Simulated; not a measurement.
# ThTe2 (fluorite): the equilibrium volume

At what volume is ThTe2 (fluorite) free of pressure? The cell was built by placing the elements on the sites of a structure type; the runs don't test whether it is the stable form.

Computed with an electronic-structure code (DFT PBEsol, scalar-relativistic, plane waves, PAW, unless a step's input says otherwise).

1 further run of the same task is left out (set aside as unsound or not needed).

**1. Starting point**

It takes space group Fm-3m (No. 225, cubic). The conventional cell has a = 7.858 Å, b = 7.858 Å, c = 7.858 Å, α = 90.00°, β = 90.00°, γ = 90.00°. Th (site symmetry m-3m) has 8 Te at 3.40 Å as nearest neighbours. Te (site symmetry -43m) has 4 Th at 3.40 Å as nearest neighbours.

Structure file:

```cif
data_structure
_symmetry_space_group_name_H-M 'P 1'
_symmetry_Int_Tables_number 1
_cell_length_a 5.5564
_cell_length_b 5.5564
_cell_length_c 5.5564
_cell_angle_alpha 60.000
_cell_angle_beta 60.000
_cell_angle_gamma 60.000
_cell_volume 121.30
loop_
_atom_site_label
_atom_site_type_symbol
_atom_site_fract_x
_atom_site_fract_y
_atom_site_fract_z
_atom_site_occupancy
Th1 Th 0.00000 0.00000 0.00000 1
Te1 Te 0.25000 0.25000 0.25000 1
Te2 Te 0.75000 0.75000 0.75000 1
```

**2. The first run**

Input file input.yaml:

```yaml
crystal:
  lattice:
    - [0.0, 3.928955964, 3.928955964]
    - [3.928955964, 0.0, 3.928955964]
    - [3.928955964, 3.928955964, 0.0]
  atoms:
    - { symbol: Th, position: [0.0, 0.0, 0.0] }
    - { symbol: Te, position: [0.25, 0.25, 0.25] }
    - { symbol: Te, position: [0.75, 0.75, 0.75] }
basis:
  ecutwfc: 420
  ecutrho_ratio: 4
kpoints:
  mp_grid: { grid: [8, 8, 8] }
hamiltonian:
  xc: pbesol
scf:
  occupations: { method: gaussian, width: 0.05 }
output:
  forces: true
  stress: true
  eigenvalues: true
```

Started as:

```sh
dft run input.yaml --threads 4 --pin off --max-ram 8192MiB --backend cpu --events-out ev --progress --plain --runs-dir out
```

What it wrote (excerpt; [...] marks lines left out):

```text
Warning: RAYON_NUM_THREADS=4 ignored (pool sized by the plan → 4); use --threads N
[...]
Pseudopotentials: kind: paw
Pseudopotential: Th, paw, valence charge 12, recommended cutoff 420 eV (normal), Th.paw
Pseudopotential: Te, paw, valence charge 16, recommended cutoff 420 eV (normal), Te.paw
Functional definition: PBEsol
[...]
Crystal: 3 atoms, lattice volume = 121.300 Å³
Basis set: ecut = 420 eV, 2421 PW (Γ), exchange–correlation on 80×80×80 points (8 copies of the dense FFT grid, shifted against one another)
Bands: 27, of which v1, the nominal top of the filled ones, is band 22 counted from 1 (21 counted from 0)
Symmetry: 48 space group operations
Space group: Fm-3m (ITA 225), of the structure as read, at distance tolerance 5.0e-5 Å
k-points: 29 of 512
[...]
SCF iter   1: F=—  HF=-26861.962457 eV  |F-HF|=—  |Δ(HF+E_count)|=         —  Δρ=4.98e-3  dr2=3.34e-2  ethr=1.77e-3  ⟨swp⟩=5.9  Hψ=3128  notcnv=0
[...]
SCF iter   7: F=-26861.967215 eV  HF=-26861.967215 eV  |F-HF|=3.13e-8  |Δ(HF+E_count)|=   2.92e-6  Δρ=2.84e-6  dr2=1.19e-8  ethr=2.27e-10  ⟨swp⟩=8.7  Hψ=4401  notcnv=0
[...]
SCF converged after 7 iterations
Free energy (F): -26861.967215 eV
[...]
E sigma→0 (E₀):  -26861.967215 eV
Fermi energy:    8.383065 eV
[...]
--- Forces (eV/Å), atoms counted from 1 ---
  atom   1  Th    -0.00000000     0.00000000     0.00000000
  atom   2  Te     0.00000000     0.00000000    -0.00000000
  atom   3  Te    -0.00000000     0.00000000    -0.00000000
[...]
--- Stress (GPa, compression-positive) ---
       -7.288150       0.000000       0.000000
        0.000000      -7.288150       0.000000
        0.000000       0.000000      -7.288150
  P = ⅓ Tr σ = -7.2882 GPa (-72.882 kbar)
--- Band table (eV; the first three rows and the last of 29) ---
  k-point 0: bands = ["-32.2696", "-27.8254", "-27.8254", "-27.8254", "-27.8236", "-27.8236", "-27.8228", "-27.8228", "-27.8228", "-27.8156", "-27.8156", "-10.0259", "-10.0259", "-10.0259", "-3.0183", "-1.3968", "4.7857", "4.7857", "4.7857", "7.5801", "7.5801", "7.5801", "9.1437", [...]
[...]
```

It took 12 s on 4 threads of an x86-64 CPU, shared host; peak memory 0.5 GiB.

This gives: volume 40.433 Å³/atom, pressure -7.29 GPa, mesh gap 0.87 eV.

**3. Next volume: 38.469 Å³/atom**

Edit input.yaml of step 2 so:

```diff
@@ -2,5 +2,5 @@
   lattice:
-    - [0.0, 3.928955964, 3.928955964]
-    - [3.928955964, 0.0, 3.928955964]
-    - [3.928955964, 3.928955964, 0.0]
+    - [0.0, 3.8642636837, 3.8642636837]
+    - [3.8642636837, 0.0, 3.8642636837]
+    - [3.8642636837, 3.8642636837, 0.0]
   atoms:
```

Started as:

```sh
dft run input.yaml --threads 4 --pin off --max-ram 8192MiB --backend cpu --events-out ev --progress --plain --runs-dir out
```

What it wrote (excerpt; [...] marks lines left out):

```text
Warning: RAYON_NUM_THREADS=4 ignored (pool sized by the plan → 4); use --threads N
[...]
[... 4 set-up lines as earlier in the session ...]
[...]
Crystal: 3 atoms, lattice volume = 115.406 Å³
Basis set: ecut = 420 eV, 2229 PW (Γ), exchange–correlation on 80×80×80 points (8 copies of the dense FFT grid, shifted against one another)
Bands: 27, of which v1, the nominal top of the filled ones, is band 22 counted from 1 (21 counted from 0)
[... 1 set-up line as earlier in the session ...]
Space group: Fm-3m (ITA 225), of the structure as read, at distance tolerance 4.9e-5 Å
k-points: 29 of 512
[...]
SCF iter   1: F=—  HF=-26862.201216 eV  |F-HF|=—  |Δ(HF+E_count)|=         —  Δρ=4.93e-3  dr2=2.99e-2  ethr=1.77e-3  ⟨swp⟩=5.9  Hψ=3150  notcnv=0
[...]
SCF iter   7: F=-26862.207046 eV  HF=-26862.207046 eV  |F-HF|=3.54e-8  |Δ(HF+E_count)|=   1.96e-6  Δρ=3.58e-6  dr2=1.81e-8  ethr=2.27e-10  ⟨swp⟩=10.9  Hψ=4028  notcnv=0
[...]
SCF converged after 7 iterations
Free energy (F): -26862.207046 eV
[...]
E sigma→0 (E₀):  -26862.207046 eV
Fermi energy:    9.015278 eV
[...]
--- Forces (eV/Å), atoms counted from 1 ---
  atom   1  Th    -0.00000000     0.00000000    -0.00000000
  atom   2  Te     0.00000000    -0.00000000     0.00000000
  atom   3  Te     0.00000000     0.00000000     0.00000000
[...]
--- Stress (GPa, compression-positive) ---
       -5.668282      -0.000000       0.000000
        0.000000      -5.668282      -0.000000
       -0.000000       0.000000      -5.668282
  P = ⅓ Tr σ = -5.6683 GPa (-56.683 kbar)
--- Band table (eV; the first three rows and the last of 29) ---
  k-point 0: bands = ["-31.4637", "-27.2229", "-27.2229", "-27.2229", "-27.2207", "-27.2207", "-27.2195", "-27.2195", "-27.2195", "-27.2107", "-27.2107", "-9.2633", "-9.2633", "-9.2633", "-2.5805", "-0.7774", "5.2286", "5.2286", "5.2286", "8.2085", "8.2085", "8.2085", "9.7441", "9.7441", [...]
[...]
```

It took 11 s on 4 threads of an x86-64 CPU, shared host; peak memory 0.49 GiB.

Result: volume 38.469 Å³/atom, pressure -5.67 GPa, gap on the mesh 0.83 eV.

**4. Stepping to 36.545 Å³/atom**

Edit input.yaml of step 3 so:

```diff
@@ -2,5 +2,5 @@
   lattice:
-    - [0.0, 3.8642636837, 3.8642636837]
-    - [3.8642636837, 0.0, 3.8642636837]
-    - [3.8642636837, 3.8642636837, 0.0]
+    - [0.0, 3.7987550337, 3.7987550337]
+    - [3.7987550337, 0.0, 3.7987550337]
+    - [3.7987550337, 3.7987550337, 0.0]
   atoms:
```

Started as:

```sh
dft run input.yaml --threads 4 --pin off --max-ram 8192MiB --backend cpu --events-out ev --progress --plain --runs-dir out
```

What it wrote (excerpt; [...] marks lines left out):

```text
Warning: RAYON_NUM_THREADS=4 ignored (pool sized by the plan → 4); use --threads N
[...]
[... 4 set-up lines as earlier in the session ...]
[...]
Crystal: 3 atoms, lattice volume = 109.636 Å³
Basis set: ecut = 420 eV, 2109 PW (Γ), exchange–correlation on 72×72×72 points (8 copies of the dense FFT grid, shifted against one another)
Bands: 27, of which v1, the nominal top of the filled ones, is band 22 counted from 1 (21 counted from 0)
[... 1 set-up line as earlier in the session ...]
Space group: Fm-3m (ITA 225), of the structure as read, at distance tolerance 4.8e-5 Å
k-points: 29 of 512
[...]
SCF iter   1: F=—  HF=-26862.367116 eV  |F-HF|=—  |Δ(HF+E_count)|=         —  Δρ=4.94e-3  dr2=2.71e-2  ethr=1.77e-3  ⟨swp⟩=5.9  Hψ=3157  notcnv=0
[...]
SCF iter   7: F=-26862.374533 eV  HF=-26862.374533 eV  |F-HF|=6.24e-8  |Δ(HF+E_count)|=   1.85e-6  Δρ=4.53e-6  dr2=2.84e-8  ethr=2.27e-10  ⟨swp⟩=10.8  Hψ=4047  notcnv=0
[...]
SCF converged after 7 iterations
Free energy (F): -26862.374533 eV
[...]
E sigma→0 (E₀):  -26862.374533 eV
Fermi energy:    9.696009 eV
[...]
--- Forces (eV/Å), atoms counted from 1 ---
  atom   1  Th    -0.00000000    -0.00000000     0.00000000
  atom   2  Te     0.00000000     0.00000000     0.00000000
  atom   3  Te     0.00000000     0.00000000     0.00000000
[...]
--- Stress (GPa, compression-positive) ---
       -3.528451       0.000000      -0.000000
        0.000000      -3.528451      -0.000000
        0.000000       0.000000      -3.528451
  P = ⅓ Tr σ = -3.5285 GPa (-35.285 kbar)
--- Band table (eV; the first three rows and the last of 29) ---
  k-point 0: bands = ["-30.5999", "-26.5771", "-26.5771", "-26.5771", "-26.5745", "-26.5745", "-26.5727", "-26.5727", "-26.5727", "-26.5619", "-26.5619", "-8.4505", "-8.4505", "-8.4505", "-2.1123", "-0.1092", "5.7062", "5.7062", "5.7062", "8.8842", "8.8842", "8.8842", "10.3843", [...]
[...]
```

Run time: 12 s. Hardware: 4 threads of an x86-64 CPU, shared host; peak memory 0.48 GiB.

This gives: volume 36.545 Å³/atom, pressure -3.53 GPa, mesh gap 0.78 eV.

**5. Next volume: 34.718 Å³/atom**

Edit input.yaml of step 4 so:

```diff
@@ -2,5 +2,5 @@
   lattice:
-    - [0.0, 3.7987550337, 3.7987550337]
-    - [3.7987550337, 0.0, 3.7987550337]
-    - [3.7987550337, 3.7987550337, 0.0]
+    - [0.0, 3.7343569144, 3.7343569144]
+    - [3.7343569144, 0.0, 3.7343569144]
+    - [3.7343569144, 3.7343569144, 0.0]
   atoms:
```

Started as:

```sh
dft run input.yaml --threads 4 --pin off --max-ram 8192MiB --backend cpu --events-out ev --progress --plain --runs-dir out
```

What it wrote (excerpt; [...] marks lines left out):

```text
Warning: RAYON_NUM_THREADS=4 ignored (pool sized by the plan → 4); use --threads N
[...]
[... 4 set-up lines as earlier in the session ...]
[...]
Crystal: 3 atoms, lattice volume = 104.154 Å³
Basis set: ecut = 420 eV, 2085 PW (Γ), exchange–correlation on 72×72×72 points (8 copies of the dense FFT grid, shifted against one another)
Bands: 27, of which v1, the nominal top of the filled ones, is band 22 counted from 1 (21 counted from 0)
[... 1 set-up line as earlier in the session ...]
Space group: Fm-3m (ITA 225), of the structure as read, at distance tolerance 4.7e-5 Å
k-points: 29 of 512
[...]
SCF iter   1: F=—  HF=-26862.443576 eV  |F-HF|=—  |Δ(HF+E_count)|=         —  Δρ=4.95e-3  dr2=2.49e-2  ethr=1.77e-3  ⟨swp⟩=6.0  Hψ=3154  notcnv=0
[...]
SCF iter   8: F=-26862.451247 eV  HF=-26862.451247 eV  |F-HF|=4.22e-8  |Δ(HF+E_count)|=   6.60e-7  Δρ=6.11e-6  dr2=2.97e-8  ethr=2.27e-10  ⟨swp⟩=7.9  Hψ=4026  notcnv=0
[...]
SCF converged after 8 iterations
Free energy (F): -26862.451247 eV
[...]
E sigma→0 (E₀):  -26862.451247 eV
Fermi energy:    10.408451 eV
[...]
--- Forces (eV/Å), atoms counted from 1 ---
  atom   1  Th    -0.00000000     0.00000000    -0.00000000
  atom   2  Te    -0.00000000     0.00000000     0.00000000
  atom   3  Te     0.00000000     0.00000000    -0.00000000
[...]
--- Stress (GPa, compression-positive) ---
       -0.832720       0.000000       0.000000
        0.000000      -0.832720       0.000000
       -0.000000       0.000000      -0.832720
  P = ⅓ Tr σ = -0.8327 GPa (-8.327 kbar)
--- Band table (eV; the first three rows and the last of 29) ---
  k-point 0: bands = ["-29.7020", "-25.9044", "-25.9044", "-25.9044", "-25.9015", "-25.9015", "-25.8988", "-25.8988", "-25.8988", "-25.8856", "-25.8856", "-7.6102", "-7.6102", "-7.6102", "-1.6247", "0.5913", "6.2069", "6.2069", "6.2069", "9.5894", "9.5894", "9.5894", "11.0482", "11.0482", [...]
[...]
```

Run time: 12 s. Hardware: 4 threads of an x86-64 CPU, shared host; peak memory 0.48 GiB.

This gives: volume 34.718 Å³/atom, pressure -0.83 GPa, mesh gap 0.73 eV.

**6. Volume 34.245 Å³/atom**

Edit input.yaml of step 5 so:

```diff
@@ -2,5 +2,5 @@
   lattice:
-    - [0.0, 3.7343569144, 3.7343569144]
-    - [3.7343569144, 0.0, 3.7343569144]
-    - [3.7343569144, 3.7343569144, 0.0]
+    - [0.0, 3.7173214374, 3.7173214374]
+    - [3.7173214374, 0.0, 3.7173214374]
+    - [3.7173214374, 3.7173214374, 0.0]
   atoms:
```

Started as:

```sh
dft run input.yaml --threads 4 --pin off --max-ram 8192MiB --backend cpu --events-out ev --progress --plain --runs-dir out
```

What it wrote (excerpt; [...] marks lines left out):

```text
Warning: RAYON_NUM_THREADS=4 ignored (pool sized by the plan → 4); use --threads N
[...]
[... 4 set-up lines as earlier in the session ...]
[...]
Crystal: 3 atoms, lattice volume = 102.735 Å³
Basis set: ecut = 420 eV, 1989 PW (Γ), exchange–correlation on 72×72×72 points (8 copies of the dense FFT grid, shifted against one another)
Bands: 27, of which v1, the nominal top of the filled ones, is band 22 counted from 1 (21 counted from 0)
[... 2 set-up lines as earlier in the session ...]
k-points: 29 of 512
[...]
SCF iter   1: F=—  HF=-26862.448553 eV  |F-HF|=—  |Δ(HF+E_count)|=         —  Δρ=4.97e-3  dr2=2.48e-2  ethr=1.77e-3  ⟨swp⟩=6.0  Hψ=3159  notcnv=0
[...]
SCF iter   8: F=-26862.455016 eV  HF=-26862.455016 eV  |F-HF|=1.67e-8  |Δ(HF+E_count)|=   3.19e-7  Δρ=4.28e-6  dr2=1.21e-8  ethr=2.27e-10  ⟨swp⟩=9.9  Hψ=3716  notcnv=0
[...]
SCF converged after 8 iterations
Free energy (F): -26862.455016 eV
[...]
E sigma→0 (E₀):  -26862.455016 eV
Fermi energy:    10.604540 eV
[...]
--- Forces (eV/Å), atoms counted from 1 ---
  atom   1  Th    -0.00000000     0.00000000     0.00000000
  atom   2  Te    -0.00000000     0.00000000    -0.00000000
  atom   3  Te    -0.00000000    -0.00000000     0.00000000
[...]
--- Stress (GPa, compression-positive) ---
       -0.006725      -0.000000       0.000000
       -0.000000      -0.006725      -0.000000
        0.000000      -0.000000      -0.006725
  P = ⅓ Tr σ = -0.0067 GPa (-0.067 kbar)
--- Band table (eV; the first three rows and the last of 29) ---
  k-point 0: bands = ["-29.4561", "-25.7202", "-25.7202", "-25.7202", "-25.7171", "-25.7171", "-25.7142", "-25.7142", "-25.7142", "-25.7003", "-25.7003", "-7.3810", "-7.3810", "-7.3810", "-1.4909", "0.7842", "6.3448", "6.3448", "6.3448", "9.7831", "9.7831", "9.7831", "11.2299", "11.2299", [...]
[...]
```

It took 12 s on 4 threads of an x86-64 CPU, shared host; peak memory 0.48 GiB.

Read off: volume 34.245 Å³/atom, pressure -0.01 GPa, mesh gap 0.71 eV.

**7. Pressure against volume so far**

```tsv
step	level	mesh	relaxed	volume (Å³/atom)	pressure (GPa)
2	PBEsol	8×8×8	nothing	40.433	-7.29
3	PBEsol	8×8×8	nothing	38.469	-5.67
4	PBEsol	8×8×8	nothing	36.545	-3.53
5	PBEsol	8×8×8	nothing	34.718	-0.83
6	PBEsol	8×8×8	nothing	34.245	-0.01
```

How the cell compares, before and after:

| cell as typed | before | after | change |
| --- | --- | --- | --- |
| a (Å) | 5.556 | 5.257 | -5.4 % |
| b (Å) | 5.556 | 5.257 | -5.4 % |
| c (Å) | 5.556 | 5.257 | -5.4 % |
| volume (Å³/atom) | 40.433 | 34.245 | -15.3 % |
| shortest distance (Å) | 3.403 | 3.219 | -5.4 % |
| space group | Fm-3m | Fm-3m | same |

**8. Summary of results**

```
         quantity                                                                      value
           volume                                                             34.245 Å³/atom
         pressure                                                                  -0.01 GPa
conventional cell  a = 7.435 Å, b = 7.435 Å, c = 7.435 Å, α = 90.00°, β = 90.00°, γ = 90.00°
  gap on the mesh                                                                    0.71 eV
```

In words: Over the 5 runs shown the cell moved from 40.43 to 34.25 Å³/atom, a change of -15.3 %, where the pressure is zero within 0.01 GPa. Spin–orbit coupling is left out, though the cell holds Th; in elements this heavy it can shift levels and gaps by tenths of an eV.

These are semilocal Kohn-Sham gaps, which aren't the measured quantity. Such gaps usually fall short of the measured ones; spin-orbit coupling, left out here, narrows gaps with Te, so the two errors partly cancel.
